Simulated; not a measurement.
# Mg3ZnTe: what a guessed cell relaxes into

Aim: relax a trial structure of Mg3ZnTe and see where it ends.

Method: DFT PBE, scalar-relativistic, plane waves, PAW.

## 1. The structure to begin with

Symmetry: Pm-3m, No. 221, cubic system. The conventional cell has a = 4.329 Å, b = 4.329 Å, c = 4.329 Å, α = 90.00°, β = 90.00°, γ = 90.00°. Mg (site symmetry 4/mmm) has 2 Te at 2.16 Å in its first shell of neighbours. Zn (site symmetry m-3m) has 12 Mg at 3.06 Å in its first shell of neighbours. Te (site symmetry m-3m) has 6 Mg at 2.16 Å in its first shell of neighbours.

Coordinates:

```xyz
5
Lattice="4.3291 0.0000 0.0000 0.0000 4.3291 0.0000 0.0000 0.0000 4.3291" Properties=species:S:1:pos:R:3 pbc="T T T"
Mg    2.1645    0.0000    0.0000
Mg    0.0000    2.1645    0.0000
Mg    0.0000    0.0000    2.1645
Zn    2.1645    2.1645    2.1645
Te    0.0000    0.0000    0.0000
```

The cell is invented: species swapped into a database cell of SrVO3 (Pm-3m, No. 221), with Zn on the Sr sites, Te on the V sites and Mg on the O sites. Its size is a rough estimate.

## 2. The guess as it stands, on a coarse mesh

The input, input.yaml:

```yaml
crystal:
  lattice:
    - [4.32906497, 0.0, 0.0]
    - [0.0, 4.32906497, 0.0]
    - [0.0, 0.0, 4.32906497]
  atoms:
    - { symbol: Mg, position: [0.5, 0.0, 0.0] }
    - { symbol: Mg, position: [0.0, 0.5, 0.0] }
    - { symbol: Mg, position: [0.0, 0.0, 0.5] }
    - { symbol: Zn, position: [0.5, 0.5, 0.5] }
    - { symbol: Te, position: [0.0, 0.0, 0.0] }
basis:
  ecutwfc: 420
kpoints:
  mp_grid: { grid: [4, 4, 4] }
hamiltonian:
  xc: pbe
scf:
  occupations: { method: gaussian, width: 0.1 }
  lower_state_search: "off"
output:
  forces: true
  stress: true
  eigenvalues: true
```

On the command line:

```bash
$ dft run input.yaml --threads 1 --pin off --max-ram 2560MiB --backend cpu --events-out ev --progress --plain --runs-dir out
```

Standard output (excerpt; [...] marks lines left out):

```text
Warning: RAYON_NUM_THREADS=1 ignored (pool sized by the plan → 1); use --threads N
[...]
Pseudopotentials: kind: paw
Pseudopotential: Mg, paw, valence charge 10, recommended cutoff 420 eV (normal), Mg.paw
Pseudopotential: Zn, paw, valence charge 12, recommended cutoff 420 eV (normal), Zn.paw
Pseudopotential: Te, paw, valence charge 16, recommended cutoff 420 eV (normal), Te.paw
Functional definition: PBE
[...]
Crystal: 5 atoms, lattice volume = 81.130 Å³
Basis set: ecut = 420 eV, 1575 PW (Γ), exchange–correlation on 60×60×60 points (8 copies of the dense FFT grid, shifted against one another)
Bands: 35, of which v1, the nominal top of the filled ones, is band 29 counted from 1 (28 counted from 0)
Symmetry: 48 space group operations
Space group: Pm-3m (ITA 221), of the structure as read, at distance tolerance 4.3e-5 Å
k-points: 10 of 64
[...]
SCF iter   1: F=—  HF=-16058.715498 eV  |F-HF|=—  |Δ(HF+E_count)|=         —  Δρ=5.71e-3  dr2=3.29e-2  ethr=1.77e-3  ⟨swp⟩=8.8  Hψ=1827  notcnv=0  defer=2
[...]
SCF iter   7: F=-16058.708406 eV  HF=-16058.708406 eV  |F-HF|=4.15e-8  |Δ(HF+E_count)|=   2.27e-7  Δρ=8.67e-6  dr2=4.62e-8  ethr=1.72e-10  ⟨swp⟩=7.7  Hψ=1555  notcnv=0
[...]
SCF converged after 7 iterations
Free energy (F): -16058.708406 eV
[...]
E sigma→0 (E₀):  -16058.700317 eV
Entropy (-TS):   -0.016178 eV (-3.236 meV/atom)
Fermi energy:    12.561383 eV
[...]
--- Forces (eV/Å), atoms counted from 1 ---
  atom   1  Mg     0.00000000    -0.00000000     0.00000000
  atom   2  Mg     0.00000000    -0.00000000     0.00000000
  atom   3  Mg     0.00000000     0.00000000    -0.00000000
  atom   4  Zn     0.00000000     0.00000000     0.00000000
  atom   5  Te    -0.00000000    -0.00000000    -0.00000000
[...]
--- Stress (GPa, compression-positive) ---
       68.543917       0.000000       0.000000
        0.000000      68.543917       0.000000
        0.000000       0.000000      68.543917
  P = ⅓ Tr σ = 68.5439 GPa (685.439 kbar)
--- Band table (eV; the first three rows and the last of 10) ---
[...]
```

Run time: 1.6 s. Hardware: 1 thread of Arm Neoverse V2, shared host; peak memory 0.33 GiB.

Read-out: pressure 68.5 GPa, largest force 0.00 eV/Å, gap on this mesh none (metal). A cheap, loose relaxation comes first.

## 3. A loose first relaxation

input.yaml, as its differences from that of step 2:

```diff
@@ -24 +24,6 @@
   eigenvalues: true
+relax:
+  adjacent_minimum: "off"
+  f_tol: 0.04
+  max_steps: 70
+  cell: { stress_tol: 0.4 }
```

On the command line:

```bash
$ dft run input.yaml --threads 1 --pin off --max-ram 2560MiB --backend cpu --events-out ev --progress --plain --runs-dir out
```

Standard output:

```text
Warning: RAYON_NUM_THREADS=1 ignored (pool sized by the plan → 1); use --threads N
Engine: dft, aarch64-unknown-linux-gnu
[... 5 set-up lines as earlier in the session ...]
  parameter kappa = 0.804
  parameter beta = 0.06672455060314922
  exchange = pbe_x(kappa = kappa, mu = beta*pi^2/3)
  correlation = pbe_c(beta = beta)
Crystal: 5 atoms, lattice volume = 81.130 Å³
Basis set: ecut = 420 eV, 1575 PW (Γ), exchange–correlation on 60×60×60 points (8 copies of the dense FFT grid, shifted against one another)
Bands: 35, of which v1, the nominal top of the filled ones, is band 29 counted from 1 (28 counted from 0)
[... 2 set-up lines as earlier in the session ...]
k-points: 10 of 64
Non-local potential: Mg, projectors of the file, l = 0: 3, l = 1: 2, l = 2: 1
Non-local potential: Zn, projectors of the file, l = 0: 2, l = 1: 2, l = 2: 3, l = 3: 1
Non-local potential: Te, projectors of the file, l = 0: 2, l = 1: 2, l = 2: 2, l = 3: 2
PAW form: soft (Blöchl's): semilocal exchange-correlation on the pseudo side does not see the compensation charge
PAW one-centre angular grid: Mg, 110 points (default); XC on 64 Gauss nodes
PAW one-centre angular grid: Zn, 590 points (default); XC on 64 Gauss nodes
PAW one-centre angular grid: Te, 590 points (default); XC on 64 Gauss nodes
Initial density: superposition of atomic densities (neutral atoms: chi_scale 0, normalization atom), corrected by the library's trained network
Initial wavefunctions: pseudopotential atomic-orbital guess
Functional: x = pbe(κ = 0.804, μ = 0.2195149727645171), c = pbe(β = 0.06672455060314922)
SCF iter   1: F=—  HF=-16058.715498 eV  |F-HF|=—  |Δ(HF+E_count)|=         —  Δρ=5.71e-3  dr2=3.29e-2  ethr=1.77e-3  ⟨swp⟩=8.8  Hψ=1827  notcnv=0  defer=2
preconditioner: auto → Resta (q_TF=auto, 2.580 Å⁻¹)  ε∞=5.2  [insulator: Δε(μ)=0.134 eV  Ē_g=9.889 eV  σ=0.100 eV  W_gap=0.66  n_scr=26 (ndim 8)  ℏωp=20.2 eV  f_vac=0.000  D(μ)=2.96/eV (n_scr^D=26)  ε∞_Penn≈5.2]
SCF iter   2: F=—  HF=-16058.710955 eV  |F-HF|=—  |Δ(HF+E_count)|=   4.54e-3  Δρ=2.90e-3  dr2=8.75e-3  ethr=5.66e-5  ⟨swp⟩=2.0  Hψ=556  notcnv=0  defer=5
SCF iter   3: F=—  HF=-16058.709416 eV  |F-HF|=—  |Δ(HF+E_count)|=   1.54e-3  Δρ=2.14e-3  dr2=4.49e-3  ethr=1.51e-5  ⟨swp⟩=2.0  Hψ=408  notcnv=0  defer=5
SCF iter   4: F=—  HF=-16058.708251 eV  |F-HF|=—  |Δ(HF+E_count)|=   1.16e-3  Δρ=3.43e-4  dr2=9.64e-5  ethr=7.74e-6  ⟨swp⟩=2.0  Hψ=438  notcnv=0  defer=5
SCF iter   5: F=—  HF=-16058.708406 eV  |F-HF|=—  |Δ(HF+E_count)|=   1.55e-4  Δρ=5.00e-5  dr2=3.35e-6  ethr=1.66e-7  ⟨swp⟩=2.0  Hψ=469  notcnv=0  defer=6
SCF iter   6: F=—  HF=-16058.708406 eV  |F-HF|=—  |Δ(HF+E_count)|=   4.37e-7  Δρ=2.70e-5  dr2=3.04e-7  ethr=5.77e-9  ⟨swp⟩=2.0  Hψ=511  notcnv=0  defer=6
SCF iter   7: F=-16058.708406 eV  HF=-16058.708406 eV  |F-HF|=4.12e-8  |Δ(HF+E_count)|=   2.27e-7  Δρ=8.62e-6  dr2=4.58e-8  ethr=1.72e-10  ⟨swp⟩=10.7  Hψ=1703  notcnv=0
SCF 1 converged in 7 iterations: F = -16058.708406 eV  dr2 = 4.58e-8
relax step   1: F+E_penalty+E_count = -16058.70840601 eV  Δ(F+E_penalty+E_count) = +0.000e0 eV  max|allowed force component| = 1.195e-28 eV/Å  Δτ_max = 0.0000 Å  P = +68.544 GPa  Ω = 81.130 Å³  (7 SCF iters, dr2 threshold 1.00e-7 eV, accepted)
Crystal: 5 atoms, lattice volume = 93.583 Å³
Basis set: ecut = 420 eV, 1839 PW (Γ), exchange–correlation on 60×60×60 points (8 copies of the dense FFT grid, shifted against one another)
Initial density: handed on by an earlier stage of this run
Initial wavefunctions: those handed on with the density
iter 1 solved again at ethr=1.32e-4 eV; its pass at ethr=3.10e-3 eV (dr2=7.64e-2 eV) is discarded
SCF iter   1: F=—  HF=-16062.857098 eV  |F-HF|=—  |Δ(HF+E_count)|=         —  Δρ=8.99e-3  dr2=7.63e-2  ethr=1.32e-4  ⟨swp⟩=1.7  Hψ=2058  notcnv=0
preconditioner: auto → Kerker (q_TF=auto, 2.519 Å⁻¹)  [metal: Δε(μ)=0.067 eV  Ē_g=9.362 eV  σ=0.100 eV  W_gap=0.36  n_scr=26 (ndim 8)  ℏωp=18.8 eV  f_vac=0.000  D(μ)=3.02/eV (n_scr^D=26)]
SCF iter   2: F=—  HF=-16062.837343 eV  |F-HF|=—  |Δ(HF+E_count)|=   1.98e-2  Δρ=3.72e-3  dr2=1.80e-2  ethr=1.32e-4  ⟨swp⟩=2.0  Hψ=496  notcnv=0
SCF iter   3: F=—  HF=-16062.830906 eV  |F-HF|=—  |Δ(HF+E_count)|=   6.44e-3  Δρ=3.06e-3  dr2=1.13e-2  ethr=3.10e-5  ⟨swp⟩=2.0  Hψ=530  notcnv=0
SCF iter   4: F=—  HF=-16062.827371 eV  |F-HF|=—  |Δ(HF+E_count)|=   3.53e-3  Δρ=8.68e-4  dr2=8.59e-4  ethr=1.95e-5  ⟨swp⟩=2.0  Hψ=441  notcnv=0
SCF iter   5: F=—  HF=-16062.827251 eV  |F-HF|=—  |Δ(HF+E_count)|=   1.20e-4  Δρ=1.84e-4  dr2=5.10e-5  ethr=1.48e-6  ⟨swp⟩=2.0  Hψ=511  notcnv=0
SCF iter   6: F=—  HF=-16062.827673 eV  |F-HF|=—  |Δ(HF+E_count)|=   4.23e-4  Δρ=8.41e-5  dr2=5.92e-6  ethr=8.80e-8  ⟨swp⟩=2.1  Hψ=615  notcnv=0
SCF iter   7: F=—  HF=-16062.827675 eV  |F-HF|=—  |Δ(HF+E_count)|=   1.75e-6  Δρ=2.86e-5  dr2=7.26e-7  ethr=1.02e-8  ⟨swp⟩=2.0  Hψ=449  notcnv=0
SCF iter   8: F=-16062.827675 eV  HF=-16062.827675 eV  |F-HF|=1.49e-8  |Δ(HF+E_count)|=   1.25e-7  Δρ=7.25e-6  dr2=6.39e-8  ethr=8.62e-10  ⟨swp⟩=9.6  Hψ=1585  notcnv=0
SCF 2 converged in 8 iterations: F = -16062.827675 eV  dr2 = 6.39e-8
relax step   2: F+E_penalty+E_count = -16062.82767501 eV  Δ(F+E_penalty+E_count) = -4.119e0 eV  max|allowed force component| = 5.706e-30 eV/Å  Δτ_max = 0.0000 Å  P = +40.175 GPa  Ω = 93.583 Å³  energy of the carried Pulay correction = -2.899e-3 eV  (8 SCF iters, dr2 threshold 5.00e-7 eV, accepted)
Crystal: 5 atoms, lattice volume = 107.250 Å³
Basis set: ecut = 420 eV, 2103 PW (Γ), exchange–correlation on 60×60×60 points (8 copies of the dense FFT grid, shifted against one another)
iter 1 solved again at ethr=6.03e-5 eV; its pass at ethr=3.10e-3 eV (dr2=3.50e-2 eV) is discarded
SCF iter   1: F=—  HF=-16065.440567 eV  |F-HF|=—  |Δ(HF+E_count)|=         —  Δρ=6.17e-3  dr2=3.49e-2  ethr=6.03e-5  ⟨swp⟩=2.2  Hψ=2156  notcnv=0
preconditioner: auto → Resta (q_TF=auto, 2.463 Å⁻¹)  ε∞=5.0  [insulator: Δε(μ)=0.135 eV  Ē_g=8.802 eV  σ=0.100 eV  W_gap=0.53  n_scr=26 (ndim 8)  ℏωp=17.6 eV  f_vac=0.000  D(μ)=3.63/eV (n_scr^D=26)  ε∞_Penn≈5.0]
SCF iter   2: F=—  HF=-16065.430763 eV  |F-HF|=—  |Δ(HF+E_count)|=   9.80e-3  Δρ=2.41e-3  dr2=5.59e-3  ethr=6.01e-5  ⟨swp⟩=2.0  Hψ=455  notcnv=0
SCF iter   3: F=—  HF=-16065.428326 eV  |F-HF|=—  |Δ(HF+E_count)|=   2.44e-3  Δρ=1.85e-3  dr2=3.17e-3  ethr=9.65e-6  ⟨swp⟩=2.1  Hψ=558  notcnv=0
SCF iter   4: F=—  HF=-16065.427424 eV  |F-HF|=—  |Δ(HF+E_count)|=   9.01e-4  Δρ=4.05e-4  dr2=1.95e-4  ethr=5.47e-6  ⟨swp⟩=2.0  Hψ=443  notcnv=0
SCF iter   5: F=—  HF=-16065.427804 eV  |F-HF|=—  |Δ(HF+E_count)|=   3.80e-4  Δρ=9.92e-5  dr2=1.01e-5  ethr=3.36e-7  ⟨swp⟩=2.3  Hψ=573  notcnv=0
SCF iter   6: F=-16065.427803 eV  HF=-16065.427803 eV  |F-HF|=1.34e-7  |Δ(HF+E_count)|=   8.97e-7  Δρ=1.89e-5  dr2=2.38e-7  ethr=8.62e-10  ⟨swp⟩=8.2  Hψ=2111  notcnv=0
SCF 3 converged in 6 iterations: F = -16065.427803 eV  dr2 = 2.38e-7
relax step   3: F+E_penalty+E_count = -16065.42780315 eV  Δ(F+E_penalty+E_count) = -2.600e0 eV  max|allowed force component| = 6.502e-30 eV/Å  Δτ_max = 0.0000 Å  P = +22.487 GPa  Ω = 107.250 Å³  energy of the carried Pulay correction = -5.643e-3 eV  (6 SCF iters, dr2 threshold 5.00e-7 eV, accepted)
[... from here on, the SCF cycles and remarks between the steps are left out ...]
relax step   4: F+E_penalty+E_count = -16066.94637584 eV  Δ(F+E_penalty+E_count) = -1.519e0 eV  max|allowed force component| = 1.346e-29 eV/Å  Δτ_max = 0.0000 Å  P = +10.872 GPa  Ω = 122.186 Å³  energy of the carried Pulay correction = -8.229e-3 eV  (7 SCF iters, dr2 threshold 5.00e-7 eV, accepted)
relax step   5: F+E_penalty+E_count = -16067.57252968 eV  Δ(F+E_penalty+E_count) = -6.262e-1 eV  max|allowed force component| = 6.876e-30 eV/Å  Δτ_max = 0.0000 Å  P = +1.624 GPa  Ω = 138.883 Å³  energy of the carried Pulay correction = -1.072e-2 eV  (7 SCF iters, dr2 threshold 5.00e-7 eV, accepted)
relax step   6: F+E_penalty+E_count = -16067.58844431 eV  Δ(F+E_penalty+E_count) = -1.591e-2 eV  max|allowed force component| = 2.766e-29 eV/Å  Δτ_max = 0.0000 Å  P = -0.084 GPa  Ω = 142.295 Å³  energy of the carried Pulay correction = -1.118e-2 eV  (6 SCF iters, dr2 threshold 5.00e-7 eV, accepted)
relax step   7: F+E_penalty+E_count = -16067.98232945 eV  Δ(F+E_penalty+E_count) = -3.939e-1 eV  max|allowed force component| = 1.439e-29 eV/Å  Δτ_max = 0.0000 Å  P = +4.310 GPa  Ω = 142.295 Å³  stress off target by 4.31e0 GPa  SCF on the basis re-selected at this cell (its energy is not comparable with the rows above)  (9 SCF iters)
relax step   8: F+E_penalty+E_count = -16068.16207817 eV  Δ(F+E_penalty+E_count) = -1.797e-1 eV  max|allowed force component| = 4.903e-29 eV/Å  Δτ_max = 0.0000 Å  P = +2.236 GPa  Ω = 151.291 Å³  energy of the carried Pulay correction = -1.061e-3 eV  (6 SCF iters, dr2 threshold 5.00e-7 eV, accepted)
relax step   9: F+E_penalty+E_count = -16068.24806528 eV  Δ(F+E_penalty+E_count) = -8.599e-2 eV  max|allowed force component| = 1.515e-28 eV/Å  Δτ_max = 0.0000 Å  P = +0.417 GPa  Ω = 162.351 Å³  energy of the carried Pulay correction = -2.790e-3 eV  (6 SCF iters, dr2 threshold 5.00e-7 eV, accepted)
relax step  10: F+E_penalty+E_count = -16068.25161929 eV  Δ(F+E_penalty+E_count) = -3.554e-3 eV  max|allowed force component| = 1.444e-29 eV/Å  Δτ_max = 0.0000 Å  P = +0.060 GPa  Ω = 165.118 Å³  energy of the carried Pulay correction = -3.305e-3 eV  (6 SCF iters, dr2 threshold 4.35e-7 eV, accepted)
Basis set: ecut = 420 eV, 3239 PW (Γ), exchange–correlation on 80×80×80 points (8 copies of the dense FFT grid, shifted against one another)
iter 1 solved again at ethr=1.50e-7 eV; its pass at ethr=3.10e-3 eV (dr2=8.73e-5 eV) is discarded
SCF iter   1: F=—  HF=-16068.246646 eV  |F-HF|=—  |Δ(HF+E_count)|=         —  Δρ=5.77e-4  dr2=1.56e-5  ethr=1.50e-7  ⟨swp⟩=3.5  Hψ=2627  notcnv=0
preconditioner: auto → Resta (q_TF=auto, 2.292 Å⁻¹)  ε∞=4.7  [insulator: Δε(μ)=0.184 eV  Ē_g=7.379 eV  σ=0.100 eV  W_gap=0.81  n_scr=32 (ndim 8)  ℏωp=14.2 eV  f_vac=0.000  D(μ)=2.07/eV (n_scr^D=6)  ε∞_Penn≈4.7]
SCF iter   2: F=—  HF=-16068.252029 eV  |F-HF|=—  |Δ(HF+E_count)|=   5.38e-3  Δρ=3.01e-4  dr2=8.84e-6  ethr=2.69e-8  ⟨swp⟩=2.0  Hψ=466  notcnv=0
SCF iter   3: F=—  HF=-16068.253636 eV  |F-HF|=—  |Δ(HF+E_count)|=   1.61e-3  Δρ=9.47e-5  dr2=5.84e-7  ethr=1.52e-8  ⟨swp⟩=2.0  Hψ=460  notcnv=0
SCF iter   4: F=—  HF=-16068.253818 eV  |F-HF|=—  |Δ(HF+E_count)|=   1.82e-4  Δρ=8.13e-6  dr2=3.83e-8  ethr=1.01e-9  ⟨swp⟩=2.0  Hψ=518  notcnv=0
SCF iter   5: F=—  HF=-16068.253819 eV  |F-HF|=—  |Δ(HF+E_count)|=   7.48e-7  Δρ=2.90e-6  dr2=8.52e-9  ethr=6.60e-11  ⟨swp⟩=2.0  Hψ=466  notcnv=0
SCF iter   6: F=-16068.253819 eV  HF=-16068.253819 eV  |F-HF|=8.92e-9  |Δ(HF+E_count)|=   9.95e-8  Δρ=9.12e-7  dr2=1.28e-9  ethr=5.52e-12  ⟨swp⟩=5.4  Hψ=1237  notcnv=0
SCF 11 converged in 6 iterations: F = -16068.253819 eV  dr2 = 1.28e-9
relax step  11: F+E_penalty+E_count = -16068.25381906 eV  Δ(F+E_penalty+E_count) = -2.200e-3 eV  max|allowed force component| = 1.599e-29 eV/Å  Δτ_max = 0.0000 Å  P = +0.049 GPa  Ω = 165.118 Å³  stress off target by 4.89e-2 GPa  SCF on the basis re-selected at this cell (its energy is not comparable with the rows above)  (6 SCF iters)
basis re-selected at this cell: Δ(F+E_penalty+E_count) = -2.200e-3 eV, ΔP = -0.011 GPa vs the last step (what re-selecting the basis moved, of the pressure what is left beyond the Pulay correction that the steps carried, after the strain that the cell walked since its last selection, with what the two solves' SCF thresholds leave and, on support functions, any second-order correction that the steps lacked; it is no measure of the basis error at this ecutwfc). The dense FFT grid was sized anew with the basis: this SCF ran on 40×40×40 points, the steps before it on 36×36×36, so part of this shift can come from that change (see relax.cell in the input reference). This SCF's stress stands 4.89e-2 GPa from its target on what of the cell is left free (relax.cell.stress_tol is 4.00e-1 GPa) and its largest allowed force component is 1.60e-29 eV/Å (relax.f_tol is 4.00e-2 eV/Å): within both
SCF converged after 6 iterations
Free energy (F): -16068.253819 eV
Harris-Foulkes:  -16068.253819 eV  (|F-HF|=8.92e-9)
Internal energy: -16068.243419 eV  (E = F + TS)
E sigma→0 (E₀):  -16068.248619 eV
Entropy (-TS):   -0.010400 eV (-2.080 meV/atom)
Fermi energy:    4.782242 eV
--- Per-component energies (eV) ---
  E_band       = -1496.035018
  E_kinetic    = 532.744682
  E_local      = -9185.147528  (includes V_loc(G=0)·N_el)
  E_nonlocal   = 591.550619
  E_hartree    = 3845.499510
  E_xc         = -342.811901
  E_vxc        = -260.645080  (∫ρ·V_xc dr)
  E_paw        = -7369.446256  (= ΣΔE_a)
  E_vpaw       = -865.538116  (= ΣTr[D̂ρ^β])
  E_aug_tail   = -0.000558  (compensation charges beyond the density's cutoff)
  E_ewald      = -4140.631987
  E_smearing   = -0.010400  (= −TS)
  E_closure    = 0.000000  (closes the sum)
  Σ components = -16068.253819   (vs F -16068.253819, Δ=0.00e0)
--- Forces (eV/Å), atoms counted from 1 ---
  atom   1  Mg     0.00000000    -0.00000000     0.00000000
  atom   2  Mg    -0.00000000    -0.00000000    -0.00000000
  atom   3  Mg    -0.00000000    -0.00000000     0.00000000
  atom   4  Zn     0.00000000    -0.00000000    -0.00000000
  atom   5  Te    -0.00000000    -0.00000000     0.00000000
  max |Σ_I F_I| component: 2.96e-29 eV/Å
--- Stress (GPa, compression-positive) ---
        0.048946       0.000000      -0.000000
        0.000000       0.048946       0.000000
       -0.000000       0.000000       0.048946
  P = ⅓ Tr σ = 0.0489 GPa (0.489 kbar)
--- Band table (eV; the first three rows and the last of 10) ---
  k-point 0: bands = ["-72.5999", "-72.5998", "-72.5998", "-39.3586", "-39.3586", "-39.3586", "-39.3553", "-39.3553", "-39.3553", "-39.3552", "-39.3552", "-39.3552", "-33.3319", "-33.3319", "-33.3071", "-33.3071", "-33.3071", "-8.2533", "-1.9341", "-1.9341", "-1.9308", "-1.9308", "-1.9308", "0.0430", "0.0430", "0.0430", "0.5546", "3.9128", "3.9128", "5.4862", "6.2780", "6.2780", "6.2780", "8.2702", "8.2702"]
  k-point 1: bands = ["-72.5999", "-72.5998", "-72.5998", "-39.3588", "-39.3585", "-39.3585", "-39.3554", "-39.3554", "-39.3554", "-39.3553", "-39.3553", "-39.3553", "-33.3319", "-33.3312", "-33.3071", "-33.3071", "-33.3071", "-8.2174", "-1.9339", "-1.9339", "-1.9333", "-1.9318", "-1.9306", "-0.7332", "0.0981", "0.0981", "1.2668", "3.6998", "4.0966", "5.4081", "5.7628", "5.7628", "7.3267", "7.5802", "7.8568"]
  k-point 2: bands = ["-72.5998", "-72.5998", "-72.5998", "-39.3591", "-39.3584", "-39.3584", "-39.3556", "-39.3555", "-39.3555", "-39.3554", "-39.3553", "-39.3553", "-33.3319", "-33.3305", "-33.3071", "-33.3071", "-33.3071", "-8.1804", "-1.9370", "-1.9370", "-1.9325", "-1.9314", "-1.9304", "-1.1621", "0.1562", "0.1562", "2.0932", "2.5606", "4.3461", "5.3344", "5.3344", "6.5437", "7.3469", "8.1549", "8.1549"]
  k-point 9: bands = ["-72.5998", "-72.5998", "-72.5998", "-39.3604", "-39.3584", "-39.3584", "-39.3562", "-39.3562", "-39.3562", "-39.3547", "-39.3547", "-39.3547", "-33.3297", "-33.3297", "-33.3070", "-33.3070", "-33.3070", "-8.0430", "-1.9529", "-1.9529", "-1.9529", "-1.9207", "-1.9207", "-0.6638", "-0.6638", "-0.6638", "2.0490", "3.4716", "3.4716", "3.4716", "7.1924", "7.1924", "7.1924", "8.7578", "8.7578"]
--- Relaxed structure (9 steps of the walk, 9 accepted, 2 SCFs on fresh bases) ---
  F+E_penalty+E_count = -16068.25381906 eV   max|allowed force component| = 1.599e-29 eV/Å   (the final SCF, on the basis selected at the relaxed cell)
  cell:  # Å, volume = 165.1181 Å³
    - [5.4861145344457665, 1.3120397746138056e-33, -2.0864241064195046e-33]
    - [3.173772054188134e-33, 5.4861145344457665, -8.666684749742561e-34]
    - [-2.022226441606597e-33, -8.024708101613483e-34, 5.4861145344457665]
  atoms:
    - { symbol: Mg, position: [0.5, -5.931781135659083e-36, -1.7795343407715873e-35] }
    - { symbol: Mg, position: [-1.898169963492591e-34, 0.5, -1.7795343407716696e-35] }
    - { symbol: Mg, position: [-2.7879371338799177e-34, -9.49084981745276e-35, 0.5] }
    - { symbol: Zn, position: [0.5, 0.5, 0.5] }
    - { symbol: Te, position: [9.372214194731239e-34, 8.304493590294485e-35, 4.152246795136651e-35] }
```

It took 24 s on 1 thread of Arm Neoverse V2, shared host; peak memory 0.42 GiB.

The steps of the relaxation:

```csv
step,E - E(step 1) (eV/cell),largest force component (eV/Å),pressure (GPa),volume (Å³)
1,0.0000,0.0000,68.54,81.13
2,-4.1193,0.0000,40.17,93.58
3,-6.7194,0.0000,22.49,107.25
4,-8.2380,0.0000,10.87,122.19
5,-8.8641,0.0000,1.62,138.88
6,-8.8800,0.0000,-0.08,142.29
7,-9.2739,0.0000,4.31,142.29
8,-9.4537,0.0000,2.24,151.29
9,-9.5397,0.0000,0.42,162.35
10,-9.5432,0.0000,0.06,165.12
11,-9.5454,0.0000,0.05,165.12
```

Step 1 is the start. Steps 7, 11 each repeat the geometry before them on a plane-wave basis chosen anew, so the energy can jump there without any move.

|  | before | after | change |
| --- | --- | --- | --- |
| a (Å) | 4.329 | 5.486 | +26.7 % |
| b (Å) | 4.329 | 5.486 | +26.7 % |
| c (Å) | 4.329 | 5.486 | +26.7 % |
| volume (Å³/atom) | 16.23 | 33.02 | +103.5 % |
| shortest distance (Å) | 2.165 | 2.743 | +26.7 % |
| space group (0.01 Å) | Pm-3m | Pm-3m | same |

Forces and stress were held to the start's 48 operations: a distortion of lower symmetry was not tested.

(Continued in part 2 of 2.)
